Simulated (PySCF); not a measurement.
# C6H9F2N: a tour of settings, part 2 of 2

PySCF 2.14.0. Atoms count from 0.

## 4. Indirect couplings: wB97X-D/6-31G in acetone

The job: settings as JSON, then the geometry in Å.

```
{"job": {"kind": "j", "xc": "wB97X-D", "basis": "6-31G", "solvent": "acetone", "scf": {"guess": "atom", "conv": 1e-11}}, "charge": 0, "multiplicity": 1}
C     -0.711011    -1.677589    -0.126159
C     -0.280977    -0.296217    -0.613192
C     -1.364929     0.788335    -0.465768
C     -0.671094     1.916637     0.334818
N      0.634783     1.439152     0.705212
C      0.833887     0.293346     0.218163
C      2.133256    -0.417737     0.457490
F      2.595628    -0.980124    -0.688023
F      1.979928    -1.439510     1.338192
H     -0.994420    -1.640684     0.923817
H      0.099268    -2.393423    -0.239776
H     -1.560829    -2.026251    -0.708477
H      0.066979    -0.380564    -1.648843
H     -2.219185     0.397844     0.085446
H     -1.714931     1.146961    -1.431236
H     -1.206512     2.189472     1.246243
H     -0.533848     2.828156    -0.251666
H      2.905246     0.258513     0.852102
```

Level: wB97X-D/6-31G indirect spin-spin coupling, non-relativistic, IEF-PCM acetone.

Output:

```text
final grid: 149800 points
cycle   1  E = -488.0123977049  dE =  3.061e+00  |g| = 9.078e-01  |ddm| = 4.300e+00
cycle   2  E = -488.0398142946  dE = -2.742e-02  |g| = 9.002e-01  |ddm| = 1.534e+00
cycle   3  E = -488.1986944122  dE = -1.589e-01  |g| = 1.109e-01  |ddm| = 7.794e-01
cycle   4  E = -488.2014768171  dE = -2.782e-03  |g| = 3.971e-02  |ddm| = 1.423e-01
cycle   5  E = -488.2018412608  dE = -3.644e-04  |g| = 1.064e-02  |ddm| = 6.527e-02
cycle   6  E = -488.2018669943  dE = -2.573e-05  |g| = 3.379e-03  |ddm| = 1.344e-02
cycle   7  E = -488.2018699673  dE = -2.973e-06  |g| = 8.467e-04  |ddm| = 6.958e-03
cycle   8  E = -488.2018702730  dE = -3.057e-07  |g| = 2.830e-04  |ddm| = 2.196e-03
cycle   9  E = -488.2018703062  dE = -3.317e-08  |g| = 6.896e-05  |ddm| = 7.419e-04
cycle  10  E = -488.2018703080  dE = -1.768e-09  |g| = 1.790e-05  |ddm| = 1.300e-04
cycle  11  E = -488.2018703081  dE = -1.641e-10  |g| = 5.178e-06  |ddm| = 6.336e-05
cycle  12  E = -488.2018703082  dE = -6.139e-12  |g| = 2.492e-06  |ddm| = 1.013e-05
converged SCF energy = -488.2018703082

Indirect spin-spin couplings (Hz)
  i      j    bonds     total        FC       PSO       DSO        SD
  0 C    7 F    4      0.319     0.227     0.147     0.043    -0.099
  0 C    8 F    4      0.401     0.986    -0.685     0.180    -0.080
  0 C    9 H    1    136.399   134.525     0.977     0.898         -
  0 C   10 H    1    133.798   131.886     1.002     0.910         -
  0 C   11 H    1    135.828   133.975     1.027     0.825         -
  0 C   12 H    2     -5.166    -5.309     0.164    -0.021         -
  0 C   13 H    3      8.170     7.973    -0.041     0.238         -
  0 C   14 H    3      2.229     2.341     0.118    -0.230         -
  0 C   15 H    4      0.991     1.076     0.078    -0.163         -
  0 C   16 H    4      2.503     2.670     0.167    -0.335         -
  0 C   17 H    4     -0.472    -0.271     0.148    -0.348         -
  1 C    7 F    3     -1.664    -1.057    -0.807     0.184     0.016
  1 C    8 F    3     -1.395    -1.075    -0.205     0.042    -0.157
  1 C    9 H    2     -3.752    -3.825     0.020     0.052         -
  1 C   10 H    2     -3.539    -3.689     0.083     0.067         -
  1 C   11 H    2     -4.082    -4.231     0.127     0.022         -
  1 C   12 H    1    150.689   148.663     0.689     1.337         -
  1 C   13 H    2     -3.749    -3.830     0.029     0.052         -
  1 C   14 H    2     -2.663    -2.667    -0.013     0.017         -
  1 C   15 H    3      0.565     0.768     0.075    -0.278         -
  1 C   16 H    3     -0.593    -0.434     0.053    -0.211         -
  1 C   17 H    3      1.940     2.120     0.163    -0.343         -
  2 C    9 H    3      2.557     2.537    -0.080     0.101         -
  2 C   10 H    3      9.564     9.771     0.142    -0.349         -
  2 C   11 H    3      2.059     2.007    -0.028     0.080         -
  2 C   12 H    2     -2.699    -2.714     0.016    -0.001         -
  2 C   13 H    1    145.126   143.268     0.807     1.051         -
  2 C   14 H    1    145.026   143.183     0.837     1.006         -
  2 C   15 H    2     -1.726    -1.688     0.059    -0.098         -
  2 C   16 H    2     -1.408    -1.371     0.054    -0.092         -
  3 C    7 F    4      1.046     1.161     0.120    -0.222    -0.014
  3 C    8 F    4     -0.347    -0.263     0.181    -0.202    -0.064
  3 C   11 H    4     -0.211    -0.109     0.136    -0.237         -
  3 C   12 H    3      0.260     0.395     0.069    -0.204         -
  3 C   13 H    2     -2.957    -2.963     0.032    -0.025         -
  3 C   14 H    2     -2.272    -2.286     0.068    -0.055         -
  3 C   15 H    1    150.866   149.314     0.513     1.039         -
  3 C   16 H    1    149.788   148.218     0.526     1.044         -
  3 C   17 H    4     -0.635    -0.522     0.125    -0.238         -
  4 N    7 F    3     -5.720    -5.709    -1.011     0.089     0.911
  4 N    8 F    3     -5.257    -5.865    -0.614     0.044     1.179
  4 N   10 H    4      0.193     0.069     0.007     0.117         -
  4 N   12 H    3     -2.836    -3.081     0.129     0.116         -
  4 N   13 H    3     -0.007    -0.211     0.096     0.108         -
  4 N   14 H    3     -0.395    -0.649     0.117     0.137         -
  4 N   15 H    2      0.742     0.528     0.213     0.001         -
  4 N   16 H    2      1.327     1.170     0.161    -0.004         -
  4 N   17 H    3     -0.574    -0.640     0.168    -0.102         -
  5 C    7 F    2     32.792    31.223    -0.153     0.271     1.451
  5 C    8 F    2     18.356    18.728    -1.851     0.272     1.206
  5 C    9 H    3      2.317     2.105    -0.086     0.299         -
  5 C   10 H    3      1.469     1.390    -0.144     0.223         -
  5 C   11 H    3      7.806     7.960     0.122    -0.276         -
  5 C   12 H    2     -7.549    -7.725    -0.103     0.279         -
  5 C   13 H    3      1.009     1.232    -0.075    -0.148         -
  5 C   14 H    3      2.915     3.197    -0.057    -0.225         -
  5 C   15 H    3      9.822    10.273    -0.108    -0.342         -
  5 C   16 H    3      9.668    10.111    -0.147    -0.296         -
  5 C   17 H    2      1.076     1.157    -0.247     0.165         -
  6 C    7 F    1   -272.304  -281.424    -4.561     1.359    12.321
  6 C    8 F    1   -273.102  -283.619    -3.349     1.365    12.500
  6 C   11 H    4     -0.346    -0.198     0.105    -0.253         -
  6 C   12 H    3      0.695     0.616    -0.031     0.110         -
  6 C   13 H    4     -0.177    -0.096     0.136    -0.217         -
  6 C   14 H    4     -0.258    -0.171     0.148    -0.235         -
  6 C   15 H    4     -1.875    -1.782     0.117    -0.210         -
  6 C   16 H    4     -2.279    -2.201     0.116    -0.193         -
  6 C   17 H    1    194.814   193.599    -0.357     1.573         -
  7 F    8 F    2    364.580   117.302   156.620     0.078    90.579
  7 F    9 H    5     -0.368    -0.020     0.472    -0.678    -0.142
  7 F   10 H    5      0.759     0.487    -0.815     1.195    -0.108
  7 F   11 H    5     -0.667    -0.168     0.170    -0.662    -0.007
  7 F   12 H    4      1.286     1.331    -1.240     1.229    -0.035
  7 F   14 H    5     -0.292     0.066     0.271    -0.583    -0.046
  7 F   15 H    5      0.338     0.742     0.554    -1.112     0.154
  7 F   16 H    5      3.545     3.905     0.353    -0.668    -0.046
  7 F   17 H    2     58.322    60.681     1.547    -0.431    -3.475
  8 F    9 H    5      1.320     1.458    -1.178     0.914     0.126
  8 F   10 H    5      5.038     5.111    -1.664     1.543     0.048
  8 F   11 H    5      2.906     3.513     0.143    -0.827     0.078
  8 F   12 H    4     -3.569    -3.212     0.530    -0.719    -0.168
  8 F   13 H    5     -0.246     0.061     0.257    -0.500    -0.063
  8 F   14 H    5     -0.696    -0.144     0.562    -1.047    -0.066
  8 F   15 H    5      7.706     7.957     0.358    -0.561    -0.048
  8 F   16 H    5      6.424     6.615     0.640    -1.080     0.250
  8 F   17 H    2     59.614    62.064     1.455    -0.381    -3.524
  9 H   10 H    2    -16.403   -15.349     0.791    -1.845         -
  9 H   11 H    2    -16.297   -15.026     0.879    -2.151         -
  9 H   12 H    3     11.565    13.006     0.996    -2.437         -
  9 H   13 H    4      0.445    -0.383    -0.746     1.575         -
  9 H   14 H    4     -0.967    -0.183     0.556    -1.341         -
  9 H   16 H    5     -0.784    -0.098     0.525    -1.210         -
  9 H   17 H    5     -0.643     0.088     0.417    -1.148         -
 10 H   11 H    2    -17.236   -16.069     0.912    -2.079         -
 10 H   12 H    3      3.685     3.494    -0.100     0.291         -
 10 H   13 H    4     -0.410     0.380     0.540    -1.330         -
 10 H   14 H    4     -0.917    -0.131     0.621    -1.407         -
 10 H   15 H    5     -0.558     0.108     0.468    -1.134         -
 10 H   16 H    5     -0.840    -0.081     0.579    -1.338         -
 10 H   17 H    5     -0.974    -0.012     0.450    -1.412         -
 11 H   12 H    3      4.232     4.315     0.026    -0.109         -
 11 H   13 H    4      0.216    -0.294    -0.532     1.041         -
 11 H   14 H    4     -0.455    -0.352    -0.004    -0.100         -
 11 H   15 H    5     -0.208     0.278     0.365    -0.851         -
 11 H   16 H    5     -0.713    -0.080     0.525    -1.158         -
 11 H   17 H    5     -0.920     0.041     0.639    -1.600         -
 12 H   13 H    3      5.379     6.557     0.759    -1.936         -
 12 H   14 H    3     11.197    10.811    -0.417     0.803         -
 12 H   15 H    4      3.251     4.346     0.803    -1.899         -
 12 H   16 H    4      2.909     3.275     0.202    -0.568         -
 12 H   17 H    4     -1.154    -0.370     0.484    -1.268         -
 13 H   14 H    2    -16.625   -15.622     0.898    -1.901         -
 13 H   15 H    3     10.565    10.315    -0.374     0.623         -
 13 H   16 H    3      5.024     6.312     0.721    -2.009         -
 13 H   17 H    5     -0.649     0.061     0.547    -1.257         -
 14 H   15 H    3      2.562     3.709     0.634    -1.782         -
 14 H   16 H    3     10.187     9.972    -0.317     0.531         -
 14 H   17 H    5     -0.375     0.282     0.512    -1.169         -
 15 H   16 H    2    -23.241   -22.265     0.925    -1.901         -
 15 H   17 H    5     -0.261     0.221     0.366    -0.848         -
 16 H   17 H    5     -0.173     0.194     0.277    -0.644         -
```

Wall time 28 s (1 thread of Arm Neoverse V1, shared host); peak memory 0.86 GiB.

The basis is not made for couplings: without tight functions at the nuclei these values are rough.

Key values: J(F7,F8) 364.6 Hz, J(C6,F8) -273.1 Hz, J(C6,F7) -272.3 Hz (means over like pairs).

## 5. Shielding tensors: KT3/6-31G-J

The job: settings as JSON, then the geometry in Å.

```
{"job": {"kind": "nmr", "xc": "KT3", "basis": "6-31G-J", "pop": false, "scf": {"diis": false, "max_cycle": 72}}, "charge": 0, "multiplicity": 1}
C     -1.343811    -3.170643    -0.238441
C     -0.531047    -0.559850    -1.158933
C     -2.579716     1.489953    -0.880302
C     -1.268368     3.622444     0.632806
N      1.199740     2.719997     1.332851
C      1.576046     0.554424     0.412328
C      4.031854    -0.789523     0.864656
F      4.905737    -1.852434    -1.300363
F      3.742064    -2.720674     2.529183
H     -1.879454    -3.100893     1.746014
H      0.187617    -4.523569    -0.453177
H     -2.949967    -3.829614    -1.339022
H      0.126590    -0.719266    -3.116313
H     -4.194260     0.751925     0.161493
H     -3.241220     2.167756    -2.705036
H     -2.280308     4.138102     2.355399
H     -1.008973     5.345215    -0.475649
H      5.490915     0.488590     1.610473
```

Method: KT3/6-31G-J.

Output:

```text
KeyError: 'Element f (Z=9) not found in basis 6-31G-J version 0'
```

It took 0.02 s on 1 thread of Arm Neoverse V1, shared host.

Diagnosis: The basis 6-31G-J has no functions for an element of the molecule, so the input was refused before any integral. Besides, the coordinates were scaled in this input. Cure: choose a basis that covers all elements, and undo the other change.

## 6. Shielding tensors: B97-2/3-21G

The job: settings as JSON, then the geometry in Å.

```
{"job": {"kind": "nmr", "xc": "B97-2", "basis": "3-21G", "pop": false, "scf": {"aux": "def2-qzvpp-jkfit"}}, "charge": 0, "multiplicity": 1}
C     -0.711011    -1.677589    -0.126159
C     -0.280977    -0.296217    -0.613192
C     -1.364929     0.788335    -0.465768
C     -0.671094     1.916637     0.334818
N      0.634783     1.439152     0.705212
C      0.833887     0.293346     0.218163
C      2.133256    -0.417737     0.457490
F      2.595628    -0.980124    -0.688023
F      1.979928    -1.439510     1.338192
H     -0.994420    -1.640684     0.923817
H      0.099268    -2.393423    -0.239776
H     -1.560829    -2.026251    -0.708477
H      0.066979    -0.380564    -1.648843
H     -2.219185     0.397844     0.085446
H     -1.714931     1.146961    -1.431236
H     -1.206512     2.189472     1.246243
H     -0.533848     2.828156    -0.251666
H      2.905246     0.258513     0.852102
```

Method: GIAO B97-2/3-21G NMR shielding, non-relativistic, gas phase.

Output:

```text
final grid: 149800 points
cycle   1  E = -485.5416201065  dE =  1.120e+00  |g| = 7.439e-01  |ddm| = 4.233e+00
cycle   2  E = -485.4315457232  dE =  1.101e-01  |g| = 1.109e+00  |ddm| = 1.707e+00
cycle   3  E = -485.6473822889  dE = -2.158e-01  |g| = 1.185e-01  |ddm| = 1.038e+00
cycle   4  E = -485.6499796220  dE = -2.597e-03  |g| = 5.790e-02  |ddm| = 1.804e-01
cycle   5  E = -485.6507086472  dE = -7.290e-04  |g| = 1.282e-02  |ddm| = 7.592e-02
cycle   6  E = -485.6507465056  dE = -3.786e-05  |g| = 1.220e-03  |ddm| = 1.659e-02
cycle   7  E = -485.6507468247  dE = -3.191e-07  |g| = 4.593e-04  |ddm| = 2.145e-03
cycle   8  E = -485.6507468756  dE = -5.089e-08  |g| = 1.122e-04  |ddm| = 6.828e-04
cycle   9  E = -485.6507468781  dE = -2.520e-09  |g| = 3.519e-05  |ddm| = 1.345e-04
cycle  10  E = -485.6507468783  dE = -2.586e-10  |g| = 8.231e-06  |ddm| = 4.984e-05
converged SCF energy = -485.6507468783

GIAO shielding tensors (ppm)
atom      isotropic    diamagn.    paramagn.     s11        s22        s33       span
  0 C      188.273     244.813     -56.540    175.849    185.117    203.853     28.004
  1 C      166.930     236.327     -69.397    141.359    170.317    189.116     47.757
  2 C      178.203     242.744     -64.541    149.735    184.036    200.839     51.103
  3 C      150.503     244.081     -93.579    113.721    149.815    187.972     74.251
  4 N      -61.726     329.410    -391.137   -382.230    -30.455    227.506    609.737
  5 C       55.122     247.227    -192.105    -25.624     69.941    121.048    146.672
  6 C      100.040     234.630    -134.590     82.833    105.739    111.547     28.715
  7 F      349.654     469.893    -120.239    280.054    357.561    411.346    131.292
  8 F      340.034     468.940    -128.906    267.239    341.149    411.715    144.477
  9 H       31.946      29.121       2.826     28.628     29.669     37.542      8.914
 10 H       31.237      29.556       1.681     25.898     31.000     36.814     10.915
 11 H       31.780      30.444       1.336     26.737     29.648     38.954     12.217
 12 H       29.899      30.543      -0.644     25.930     28.527     35.239      9.309
 13 H       31.472      30.839       0.633     26.105     30.752     37.558     11.452
 14 H       30.813      31.683      -0.870     25.972     28.748     37.720     11.749
 15 H       28.596      30.217      -1.620     24.435     27.591     33.763      9.328
 16 H       28.769      30.919      -2.151     24.292     27.752     34.262      9.970
 17 H       26.474      25.796       0.678     23.670     24.423     31.329      7.659
```

Wall time 11 s (1 thread of Arm Neoverse V1, shared host).

The references, computed at this level on geometries of the same kind, shield at (ppm): 1H TMS 33.38, 13C TMS 208.7, 19F CFCl3 195.0, 15N NH3 267.1. Their shielding less the atom's gives the shift. The references are single molecules in the gas phase, so shifts against H2O, NH3, PH3, H3PO4 or CFCl3 are not on the usual liquid scales and can be off by tens of ppm. Atoms listed in one row are averaged.

| atoms | environment | σ (ppm) | δ (ppm) |
| --- | --- | --- | --- |
| C5 | C=N carbon | 55.1 | 153.6 |
| C6 | sp3 CH bonded to 2 F | 100.0 | 108.7 |
| C3 | sp3 CH2 bonded to N | 150.5 | 58.2 |
| C1 | sp3 CH in a ring | 166.9 | 41.8 |
| C2 | sp3 CH2 in a ring | 178.2 | 30.5 |
| C0 | methyl carbon | 188.3 | 20.4 |
| H17 | hydrogen on an sp3 CH bonded to 2 F | 26.47 | 6.91 |
| H15 | hydrogen on an sp3 CH2 bonded to N | 28.60 | 4.79 |
| H16 | hydrogen on an sp3 CH2 bonded to N | 28.77 | 4.61 |
| H12 | hydrogen on an sp3 CH in a ring | 29.90 | 3.48 |
| H14 | hydrogen on an sp3 CH2 in a ring | 30.81 | 2.57 |
| H13 | hydrogen on an sp3 CH2 in a ring | 31.47 | 1.91 |
| H9, H10, H11 | hydrogen on a methyl carbon | 31.65 | 1.73 |
| N4 | imine nitrogen | -61.7 | 328.8 |
| F8 | fluorine of a CF2 group | 340.0 | -145.0 |
| F7 | fluorine of a CF2 group | 349.7 | -154.6 |

Ring of atoms C1, C2, C3, N4, C5: NICS(0) -3.8, NICS(1) -4.5, NICS(1)zz -5.7 ppm (means of both faces). The ring holds saturated atoms, so no π current runs round it: these values come from its σ bonds, any local π bonds and neighbouring rings, and say nothing of aromaticity.

## 7. Run by run: spin-spin couplings

Couplings (Hz), each a mean over the pairs like the one named, with basis size and wall time:

| run | F7–F8 | C6–F8 | C6–F7 | C6–H17 | C3–H15 | C3–H16 | C1–H12 | functions | time |
| --- | --- | --- | --- | --- | --- | --- | --- | --- | --- |
| revPBE/pcseg-1 in dimethylsulfoxide | 342.2 | -271.7 | -269.4 | 194.4 | 149.0 | 148.2 | 142.0 | 171 | 26 s |
| wB97X-D/6-31G in acetone | 364.6 | -273.1 | -272.3 | 194.8 | 150.9 | 149.8 | 150.7 | 99 | 28 s |

## 8. What came out

The summary covers parts 1 to 2.

| quantity | value |
| --- | --- |
| largest coupling of the table (revPBE/pcseg-1) | 2J(F,F) F7–F8, 342.2 Hz |
| 13C shifts against TMS (B97-2/3-21G) | 153.6, 108.7, 58.2, 41.8, 30.5, 20.4 ppm |
| 1H shifts against TMS (B97-2/3-21G, means over atoms taken as alike) | 6.91, 4.79, 4.61, 3.48, 2.57, 1.91, 1.73 ppm |
| 15N shifts against NH3 (B97-2/3-21G) | 328.8 ppm |
| 19F shifts against CFCl3 (B97-2/3-21G) | -145.0, -154.6 ppm |
| range of J(F7,F8), mean over like pairs | 342.2 to 364.6 Hz |
| property runs in this session | 5, of which 1 failed and 1 gave unsound results |

In words: Single values in the summary come from the first sound run of each kind (revPBE/pcseg-1; B97-2/3-21G), which need not be the best level. Of the pairs tabulated at revPBE/pcseg-1, F7–F8 couples most strongly (342.2 Hz; Fermi contact 97.9 Hz). Couplings across rotatable bonds belong to this one conformer; where others are populated, the observed values are averages. Density functionals describe couplings to fluorine poorly, F–F couplings above all, so those rows are rough. At B97-2/3-21G: The largest span, 610 ppm, is at N4, where the paramagnetic term is -391 ppm. The coupling F7–F8, as a mean over pairs of its kind, runs from 342.2 Hz (revPBE/pcseg-1 in dimethylsulfoxide) to 364.6 Hz (wB97X-D/6-31G in acetone). Couplings from bases without tight functions are rough.
